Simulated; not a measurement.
# Si62P defect cell: relaxing the atoms and nudged elastic band, part 3 of 4

Aim: for Si62P defect cell, 5 runs in a chain (relaxing the atoms and nudged elastic band).

DFT PBE, scalar-relativistic, plane waves, PAW.

### Step 7. The band, image by image

The 5 inner images lie between the fixed ends 0 and 6. Energy is taken from image 0, and the path length is the program's own coordinate along the band.

```tsv
image	path (Å)	energy (eV)	Si3–Si39 (Å)	Si3–Si9 (Å)	Si3–Si43 (Å)	Si3–Si6 (Å)	Si3 x y z (Å)	band force (eV/Å)
0	0.000	0.0000	3.46	2.37	2.43	3.22	9.89 1.52 3.97	-
1	0.373	0.0326	3.31	2.40	2.48	3.03	10.01 1.64 3.85	0.009
2	0.745	0.0430	2.99	2.52	2.53	2.94	10.03 1.81 3.67	0.048
3	1.118	0.0470	2.72	2.67	2.63	2.77	10.18 2.02 3.46	0.020
4	1.492	0.1016	2.55	2.92	2.84	2.63	10.32 2.19 3.23	0.033
5*	1.865	0.1367	2.43	3.24	2.90	2.57	10.35 2.38 3.05	0.021
6	2.318	0.1277	2.38	3.41	3.20	2.49	10.54 2.51 2.88	-
```

The star marks the climbing image.

image, energy (eV) and a bar:
```
        0      0.000 
        1      0.033 #######
        2      0.043 #########
        3      0.047 ##########
        4      0.102 ######################
        5      0.137 ##############################
        6      0.128 ############################
```

How the highest energy settled:

```tsv
iteration	highest image above image 0 (eV)	largest band force (eV/Å)
1	0.4929	0.720
2	0.1702	0.343
3	0.1469	0.235
4	0.1387	0.109
5	0.1367	0.048
```

Positions (Å) of images 0, 5, 6:

```xyz
63
Lattice="10.939 0.000 0.000 0.000 10.939 0.000 0.000 0.000 10.939" Properties=species:S:1:pos:R:3 pbc="T T T" image=0 dE=0.0000
P     0.005   -0.013   -0.007
Si    0.975    1.529    1.535
Si    9.886    1.519    3.969
Si    2.610    0.079    2.692
Si    2.610    2.686    0.085
Si    1.065    3.949    3.954
Si    4.040    1.387    4.084
Si    4.040    4.078    1.394
Si   -0.021    0.004    5.465
Si    0.015    2.727    8.217
Si    2.734    0.021    8.223
Si    2.628    2.775    5.397
Si    1.367    1.361    6.827
Si    1.372    4.108    9.587
Si    4.072    1.389    9.625
Si    4.077    4.084    6.804
Si   -0.022    5.460    0.010
Si    0.015    8.211    2.733
Si    2.628    5.392    2.781
Si    2.734    8.217    0.027
Si    1.367    6.821    1.367
Si    1.373    9.581    4.114
Si    4.077    6.798    4.090
Si    4.072    9.619    1.394
Si    0.003    5.451    5.457
Si   -0.024    8.191    8.197
Si    2.741    5.459    8.199
Si    2.741    8.193    5.465
Si    1.369    6.827    6.833
Si    1.350    9.561    9.567
Si    4.098    6.833    9.580
Si    4.098    9.575    6.839
Si    5.475    0.024    0.030
Si    5.464    2.737    2.743
Si    8.319    0.102    2.776
Si    8.319    2.771    0.108
Si    6.879    1.387    1.393
Si    6.887    4.084    4.090
Si    9.886    3.963    1.525
Si    5.454    0.023    5.450
Si    5.462    2.732    8.212
Si    8.193   -0.009    8.206
Si    8.305    2.691    5.398
Si    6.860    1.388    6.810
Si    6.861    4.073    9.615
Si    9.570    1.353    9.593
Si    9.557    4.094    6.843
Si    5.454    5.444    0.029
Si    5.462    8.206    2.738
Si    8.305    5.393    2.696
Si    8.193    8.200   -0.003
Si    6.859    6.804    1.393
Si    6.861    9.609    4.079
Si    9.556    6.837    4.100
Si    9.570    9.587    1.358
Si    5.477    5.442    5.448
Si    5.463    8.200    8.206
Si    8.185    5.456    8.215
Si    8.185    8.210    5.462
Si    6.823    6.825    6.831
Si    6.816    9.578    9.584
Si    9.562    6.825    9.575
Si    9.562    9.569    6.831
63
Lattice="10.939 0.000 0.000 0.000 10.939 0.000 0.000 0.000 10.939" Properties=species:S:1:pos:R:3 pbc="T T T" image=5 dE=0.1367
P     0.002   -0.020   -0.004
Si    1.167    1.383    1.508
Si   10.354    2.378    3.053
Si    2.670   -0.010    2.754
Si    2.661    2.689    0.064
Si    1.181    3.935    4.082
Si    4.083    1.373    4.098
Si    4.069    4.072    1.403
Si   -0.182    0.120    5.342
Si    0.013    2.721    8.199
Si    2.728    0.017    8.199
Si    2.676    2.712    5.469
Si    1.302    1.303    6.795
Si    1.352    4.080    9.605
Si    4.099    1.369    9.592
Si    4.079    4.079    6.827
Si   -0.031    5.403    0.069
Si    0.014    8.218    2.744
Si    2.660    5.387    2.787
Si    2.724    8.190    0.048
Si    1.351    6.796    1.401
Si    1.309    9.604    4.174
Si    4.093    6.823    4.107
Si    4.089    9.586    1.399
Si   -0.005    5.455    5.481
Si   -0.019    8.178    8.230
Si    2.727    5.444    8.223
Si    2.735    8.212    5.473
Si    1.381    6.831    6.849
Si    1.374    9.559    9.577
Si    4.086    6.839    9.575
Si    4.124    9.589    6.824
Si    5.474    0.002    0.029
Si    5.493    2.729    2.752
Si    8.534    0.268    2.791
Si    8.175    2.742    0.007
Si    6.884    1.344    1.405
Si    6.881    4.077    4.142
Si    9.532    4.019    1.461
Si    5.527    0.031    5.446
Si    5.495    2.714    8.158
Si    8.220   -0.014    8.175
Si    8.488    2.683    5.254
Si    6.973    1.429    6.729
Si    6.812    4.103    9.550
Si    9.568    1.360    9.578
Si    9.540    4.093    6.840
Si    5.441    5.460    0.019
Si    5.504    8.259    2.767
Si    8.169    5.478    2.734
Si    8.202    8.215   -0.012
Si    6.817    6.865    1.375
Si    6.988    9.700    4.052
Si    9.559    6.839    4.100
Si    9.562    9.598    1.372
Si    5.466    5.451    5.473
Si    5.465    8.207    8.203
Si    8.192    5.477    8.205
Si    8.216    8.237    5.468
Si    6.831    6.850    6.822
Si    6.829    9.588    9.564
Si    9.568    6.796    9.613
Si    9.627    9.580    6.821
63
Lattice="10.939 0.000 0.000 0.000 10.939 0.000 0.000 0.000 10.939" Properties=species:S:1:pos:R:3 pbc="T T T" image=6 dE=0.1277
P     0.002   -0.013   -0.001
Si    1.239    1.399    1.443
Si   10.536    2.506    2.880
Si    2.669   -0.003    2.754
Si    2.698    2.708    0.029
Si    1.222    3.974    4.056
Si    4.089    1.368    4.102
Si    4.096    4.070    1.405
Si   -0.312    0.130    5.318
Si    0.009    2.727    8.200
Si    2.702    0.031    8.176
Si    2.668    2.708    5.455
Si    1.249    1.313    6.754
Si    1.366    4.093    9.583
Si    4.103    1.364    9.583
Si    4.076    4.075    6.815
Si   -0.009    5.455    0.015
Si    0.014    8.211    2.734
Si    2.689    5.410    2.771
Si    2.732    8.209    0.037
Si    1.368    6.811    1.386
Si    1.261    9.637    4.159
Si    4.094    6.832    4.108
Si    4.095    9.592    1.403
Si   -0.014    5.444    5.474
Si   -0.022    8.195    8.214
Si    2.731    5.457    8.201
Si    2.708    8.232    5.459
Si    1.369    6.836    6.833
Si    1.369    9.572    9.570
Si    4.088    6.839    9.574
Si    4.104    9.589    6.822
Si    5.493    0.018    0.054
Si    5.513    2.718    2.761
Si    8.589    0.234    2.898
Si    8.189    2.736    0.023
Si    6.942    1.330    1.462
Si    6.920    4.033    4.156
Si    9.572    4.085    1.389
Si    5.520    0.019    5.456
Si    5.479    2.717    8.172
Si    8.198   -0.023    8.202
Si    8.479    2.603    5.335
Si    6.936    1.418    6.774
Si    6.817    4.092    9.563
Si    9.567    1.359    9.579
Si    9.530    4.087    6.847
Si    5.452    5.463    0.020
Si    5.501    8.252    2.771
Si    8.187    5.458    2.740
Si    8.203    8.218    0.002
Si    6.826    6.853    1.390
Si    6.974    9.677    4.060
Si    9.558    6.837    4.101
Si    9.560    9.603    1.388
Si    5.477    5.434    5.460
Si    5.455    8.210    8.203
Si    8.189    5.475    8.214
Si    8.194    8.213    5.476
Si    6.817    6.831    6.831
Si    6.816    9.580    9.587
Si    9.563    6.828    9.590
Si    9.587    9.573    6.828
```

### Step 8. Nudged elastic band

It takes the final geometry of step 2.

input.yaml

```yaml
crystal:
  lattice:
    - [10.9394, 0.0, 0.0]
    - [0.0, 10.9394, 0.0]
    - [0.0, 0.0, 10.9394]
  atoms:
    - { symbol: P, position: [0.0033891943, 0.003095545, 0.0035727813] }
    - { symbol: Si, position: [0.0197091988, 0.2443045667, 0.233355585] }
    - { symbol: Si, position: [0.8847142577, 0.1290037579, 0.3655326525] }
    - { symbol: Si, position: [0.244682116, 0.0193548642, 0.2334017771] }
    - { symbol: Si, position: [0.2326429887, 0.2323296622, 0.0313316555] }
    - { symbol: Si, position: [0.1243199129, 0.3734917312, 0.3726948766] }
    - { symbol: Si, position: [0.3738159946, 0.1240548854, 0.3727170127] }
    - { symbol: Si, position: [0.3709907704, 0.3706828649, 0.1275405404] }
    - { symbol: Si, position: [0.0016673578, 0.0013670251, 0.4960563731] }
    - { symbol: Si, position: [0.0013222139, 0.2467585206, 0.754325037] }
    - { symbol: Si, position: [0.2470721545, 0.001010217, 0.7543262189] }
    - { symbol: Si, position: [0.2506226481, 0.2503368954, 0.4993659004] }
    - { symbol: Si, position: [0.1253672208, 0.1250534574, 0.6247337865] }
    - { symbol: Si, position: [0.1269338044, 0.3653304238, 0.8863344629] }
    - { symbol: Si, position: [0.3656542692, 0.1266155457, 0.886318201] }
    - { symbol: Si, position: [0.3742646014, 0.3739358079, 0.6272751019] }
    - { symbol: Si, position: [-0.0004158087, 0.4986686186, 4.2007e-05] }
    - { symbol: Si, position: [0.0018204422, 0.7540693266, 0.2469686037] }
    - { symbol: Si, position: [0.2512104664, 0.5011166606, 0.252322684] }
    - { symbol: Si, position: [0.2476066788, 0.7527670599, 0.0012834335] }
    - { symbol: Si, position: [0.1251943081, 0.624228246, 0.1252313656] }
    - { symbol: Si, position: [0.1292990727, 0.8844132346, 0.3655243231] }
    - { symbol: Si, position: [0.3757207991, 0.6270726543, 0.37623404] }
    - { symbol: Si, position: [0.372164458, 0.8787259115, 0.1271570252] }
    - { symbol: Si, position: [0.0006466632, 0.4990895955, 0.4995895305] }
    - { symbol: Si, position: [-0.0017137585, 0.7489230028, 0.7482499605] }
    - { symbol: Si, position: [0.2475197254, 0.4953977171, 0.7545772931] }
    - { symbol: Si, position: [0.2482659043, 0.7534253347, 0.497598944] }
    - { symbol: Si, position: [0.1255051873, 0.6240396733, 0.6252093129] }
    - { symbol: Si, position: [0.1166257226, 0.8761059176, 0.8769793619] }
    - { symbol: Si, position: [0.3721878703, 0.6242348323, 0.8762399054] }
    - { symbol: Si, position: [0.3725754827, 0.8759746785, 0.6261251832] }
    - { symbol: Si, position: [0.4989792981, -0.0007267667, 3.15286e-05] }
    - { symbol: Si, position: [0.5014339244, 0.2509106232, 0.2523111852] }
    - { symbol: Si, position: [0.7543824072, 0.0015223078, 0.246979679] }
    - { symbol: Si, position: [0.7530804362, 0.247292856, 0.0012976133] }
    - { symbol: Si, position: [0.6245351079, 0.1248739516, 0.1252297755] }
    - { symbol: Si, position: [0.627376925, 0.3754139013, 0.3762441391] }
    - { symbol: Si, position: [0.8790639353, 0.3718247707, 0.1271740149] }
    - { symbol: Si, position: [0.4994020501, 0.0003475397, 0.4995889834] }
    - { symbol: Si, position: [0.4957283629, 0.2472009747, 0.7545793403] }
    - { symbol: Si, position: [0.749232773, -0.0020338373, 0.748244753] }
    - { symbol: Si, position: [0.7537270191, 0.2479578219, 0.4976041942] }
    - { symbol: Si, position: [0.6243553782, 0.1251982495, 0.6252090908] }
    - { symbol: Si, position: [0.6245535603, 0.3718697498, 0.8762456468] }
    - { symbol: Si, position: [0.8763997363, 0.1163193066, 0.8769713344] }
    - { symbol: Si, position: [0.8762754275, 0.3722646937, 0.6261340426] }
    - { symbol: Si, position: [0.497098525, 0.4967826699, 0.0014140259] }
    - { symbol: Si, position: [0.4996468253, 0.7513729702, 0.249295967] }
    - { symbol: Si, position: [0.7516963874, 0.4993161218, 0.2492970374] }
    - { symbol: Si, position: [0.7480137976, 0.7477014385, -0.002104064] }
    - { symbol: Si, position: [0.6235617886, 0.6232364836, 0.1252822319] }
    - { symbol: Si, position: [0.6265832643, 0.876413746, 0.3729570271] }
    - { symbol: Si, position: [0.8767142986, 0.6262762776, 0.3729588415] }
    - { symbol: Si, position: [0.8762129518, 0.8759140531, 0.116347861] }
    - { symbol: Si, position: [0.4996430647, 0.4993432118, 0.5010756666] }
    - { symbol: Si, position: [0.4976188338, 0.7486037513, 0.7496363498] }
    - { symbol: Si, position: [0.7489128819, 0.4973111732, 0.7496482704] }
    - { symbol: Si, position: [0.7499348736, 0.7496353212, 0.4983152872] }
    - { symbol: Si, position: [0.6248656162, 0.6245488131, 0.6249149057] }
    - { symbol: Si, position: [0.6231331082, 0.8739344184, 0.87365105] }
    - { symbol: Si, position: [0.8742523856, 0.6228234067, 0.8736539077] }
    - { symbol: Si, position: [0.8756713603, 0.8753531217, 0.6214809359] }
total_charge: -1
scf:
  occupations: { method: gaussian, width: 0.01 }
output:
  forces: true
  stress: false
  eigenvalues: true
kpoints:
  mp_grid: { grid: [2, 2, 2], shift: [0.5, 0.5, 0.5] }
hamiltonian:
  xc: pbe
neb:
  images: 5
  f_tol: 0.05
  initial_path: idpp
  max_iterations: 60
  final_atoms:
    - { symbol: P, position: [0.0004179878, -0.0011889128, -0.0006474324] }
    - { symbol: Si, position: [0.089091036, 0.1397496827, 0.1403281987] }
    - { symbol: Si, position: [0.903724419, 0.1388353048, 0.3627726326] }
    - { symbol: Si, position: [0.238605011, 0.0072014985, 0.2460459984] }
    - { symbol: Si, position: [0.2386081363, 0.2455030023, 0.0077650438] }
    - { symbol: Si, position: [0.0973855323, 0.3609797832, 0.3614849848] }
    - { symbol: Si, position: [0.3693311055, 0.1268172539, 0.3733265946] }
    - { symbol: Si, position: [0.3693144202, 0.3727899678, 0.127389959] }
    - { symbol: Si, position: [-0.0019372491, 0.0003480467, 0.4996099281] }
    - { symbol: Si, position: [0.0013588202, 0.2493044331, 0.7511008539] }
    - { symbol: Si, position: [0.2499006496, 0.0019393084, 0.7516533347] }
    - { symbol: Si, position: [0.240243875, 0.2536534198, 0.4933721844] }
    - { symbol: Si, position: [0.1249708447, 0.1243961392, 0.6240750191] }
    - { symbol: Si, position: [0.125446446, 0.3755689295, 0.8764151452] }
    - { symbol: Si, position: [0.3722041719, 0.1269277723, 0.8798166556] }
    - { symbol: Si, position: [0.3726646542, 0.3733570808, 0.6219443327] }
    - { symbol: Si, position: [-0.0019769674, 0.4990840106, 0.0009066674] }
    - { symbol: Si, position: [0.0013487872, 0.7505597542, 0.2498432034] }
    - { symbol: Si, position: [0.2402565363, 0.4928698312, 0.254233943] }
    - { symbol: Si, position: [0.2499034255, 0.7511165196, 0.0024657402] }
    - { symbol: Si, position: [0.1249737099, 0.6235416615, 0.1249298811] }
    - { symbol: Si, position: [0.1254758929, 0.8758338205, 0.3761171381] }
    - { symbol: Si, position: [0.3726943089, 0.6214240318, 0.3738994312] }
    - { symbol: Si, position: [0.372205475, 0.8792906968, 0.1274504315] }
    - { symbol: Si, position: [0.0002400423, 0.4982837656, 0.4988021642] }
    - { symbol: Si, position: [-0.0022120963, 0.7488059822, 0.7493393014] }
    - { symbol: Si, position: [0.2505180822, 0.4990103439, 0.7495355716] }
    - { symbol: Si, position: [0.2505310076, 0.7489682524, 0.4995777532] }
    - { symbol: Si, position: [0.1251372375, 0.6240954807, 0.6246514329] }
    - { symbol: Si, position: [0.1233947463, 0.8739875609, 0.8745232165] }
    - { symbol: Si, position: [0.3746217424, 0.6246198721, 0.8757787963] }
    - { symbol: Si, position: [0.3746215985, 0.8752374383, 0.6251759443] }
    - { symbol: Si, position: [0.5004724306, 0.0022224738, 0.0027466264] }
    - { symbol: Si, position: [0.4995050004, 0.250196683, 0.2507409748] }
    - { symbol: Si, position: [0.7604426849, 0.0093291432, 0.2538027645] }
    - { symbol: Si, position: [0.7604343606, 0.2532726849, 0.0098981949] }
    - { symbol: Si, position: [0.6288400292, 0.1267738301, 0.1273217715] }
    - { symbol: Si, position: [0.629564282, 0.3733333801, 0.3738501387] }
    - { symbol: Si, position: [0.9036890568, 0.3622681628, 0.1394056211] }
    - { symbol: Si, position: [0.4985673801, 0.0021108548, 0.4981985754] }
    - { symbol: Si, position: [0.4992513546, 0.2497477936, 0.7506798335] }
    - { symbol: Si, position: [0.7489763805, -0.0008237046, 0.7501184322] }
    - { symbol: Si, position: [0.759216696, 0.2459730847, 0.4934633041] }
    - { symbol: Si, position: [0.6270600534, 0.1268477574, 0.6225119057] }
    - { symbol: Si, position: [0.6272215014, 0.3723365777, 0.8789092465] }
    - { symbol: Si, position: [0.8748435826, 0.1236412654, 0.8769444471] }
    - { symbol: Si, position: [0.8736121004, 0.3742366297, 0.6255144535] }
    - { symbol: Si, position: [0.4985490535, 0.4976260634, 0.0026496723] }
    - { symbol: Si, position: [0.4992553341, 0.7501543782, 0.2502646726] }
    - { symbol: Si, position: [0.7591903752, 0.4929645192, 0.2464733933] }
    - { symbol: Si, position: [0.7489713677, 0.7495571711, -0.0003064641] }
    - { symbol: Si, position: [0.6270312697, 0.6219756869, 0.1273564549] }
    - { symbol: Si, position: [0.6272145839, 0.878377058, 0.3728706921] }
    - { symbol: Si, position: [0.8735801545, 0.6249906837, 0.3747802667] }
    - { symbol: Si, position: [0.8748403465, 0.8763853756, 0.1241419305] }
    - { symbol: Si, position: [0.5006729404, 0.4974948727, 0.4980406824] }
    - { symbol: Si, position: [0.4994017502, 0.7495723011, 0.7501188858] }
    - { symbol: Si, position: [0.7482136047, 0.498767584, 0.7509969223] }
    - { symbol: Si, position: [0.7482051083, 0.7504816795, 0.4993252415] }
    - { symbol: Si, position: [0.6237532017, 0.6238925517, 0.6244318106] }
    - { symbol: Si, position: [0.6230869216, 0.8755215538, 0.8760565939] }
    - { symbol: Si, position: [0.8740724036, 0.6239186373, 0.8752575935] }
    - { symbol: Si, position: [0.874075615, 0.874746026, 0.6244642629] }
```

Command:

```sh
$ dft run input.yaml --threads 8 --pin off --max-ram 24576MiB --backend cpu --events-out ev --progress --plain --runs-dir out
```

Log (excerpt; [...] marks lines left out):

```text
Warning: neb: disabling space-group detection — the band's intermediate images generally break the endpoint symmetry, so no spatial operation reduces the k-mesh or symmetrises the density, except that a semilocal band can use its path's symmetry ahead of convergence; time reversal is [...]
Warning: RAYON_NUM_THREADS=8 ignored (pool sized by the plan → 8); use --threads N
[...]
Pseudopotentials: kind: paw
Pseudopotential: P, paw, valence charge 5, recommended cutoff 420 eV (normal), P.paw
Pseudopotential: Si, paw, valence charge 4, recommended cutoff 420 eV (normal), Si.paw
Functional definition: PBE
[...]
Symmetry: 1 space group operations
k-points: 4 of 8 (time reversal used)
[...]
SCF iter   1: F=—  HF=-40167.075155 eV  |F-HF|=—  |Δ(HF+E_count)|=         —  Δρ=2.17e-3  dr2=1.29e-1  ethr=1.77e-3  ⟨swp⟩=9.0  Hψ=4338  notcnv=0  defer=80
[...]
NEB image 6
[...]
NEB end point (image 0): max|allowed force component| = 6.673e-3 eV/Å (the criterion of neb.relax_end_points is 1.000e-2)
NEB end point (image 6): max|allowed force component| = 3.690e-3 eV/Å (the criterion of neb.relax_end_points is 1.000e-2)
NEB image 1
[...]
NEB image 2
[...]
SCF iter   7: F=—  HF=-40166.478308 eV  |F-HF|=—  |Δ(HF+E_count)|=   2.51e-6  Δρ=3.93e-6  dr2=3.64e-7  ethr=4.08e-9  ⟨swp⟩=2.0  Hψ=816  notcnv=0  defer=229
```

### Step 9. The log goes on: pbe-n12

The log, continued (excerpt; [...] marks lines left out):

```text
SCF iter   8: F=-40166.478309 eV  HF=-40166.478309 eV  |F-HF|=5.78e-9  |Δ(HF+E_count)|=   3.06e-7  Δρ=9.65e-7  dr2=3.36e-8  ethr=3.94e-11  ⟨swp⟩=19.2  Hψ=5649  notcnv=0
[...]
NEB image 3
[...]
NEB image 4
[...]
NEB image 5
[...]
SCF iter   8: F=-40166.270792 eV  HF=-40166.270792 eV  |F-HF|=4.20e-8  |Δ(HF+E_count)|=   4.28e-7  Δρ=1.67e-6  dr2=5.58e-8  ethr=3.94e-11  ⟨swp⟩=18.2  Hψ=5967  notcnv=0
[...]
    - { symbol: Si, position: [0.7492641772990266, 0.7486450671678335, 0.4982400272622475] }
    - { symbol: Si, position: [0.6244619598311015, 0.6239433424705224, 0.6244880516471548] }
    - { symbol: Si, position: [0.6218423830730574, 0.875805143230658, 0.8763597861460545] }
    - { symbol: Si, position: [0.8737382484178275, 0.623496705898078, 0.8745522570896818] }
    - { symbol: Si, position: [0.8737384005555796, 0.8739880041691177, 0.6240384853127242] }
```

It took 15 min on 8 threads of Intel Xeon 6975P-C (Granite Rapids), shared host; peak memory 12 GiB.

[end of part 3 of 4]
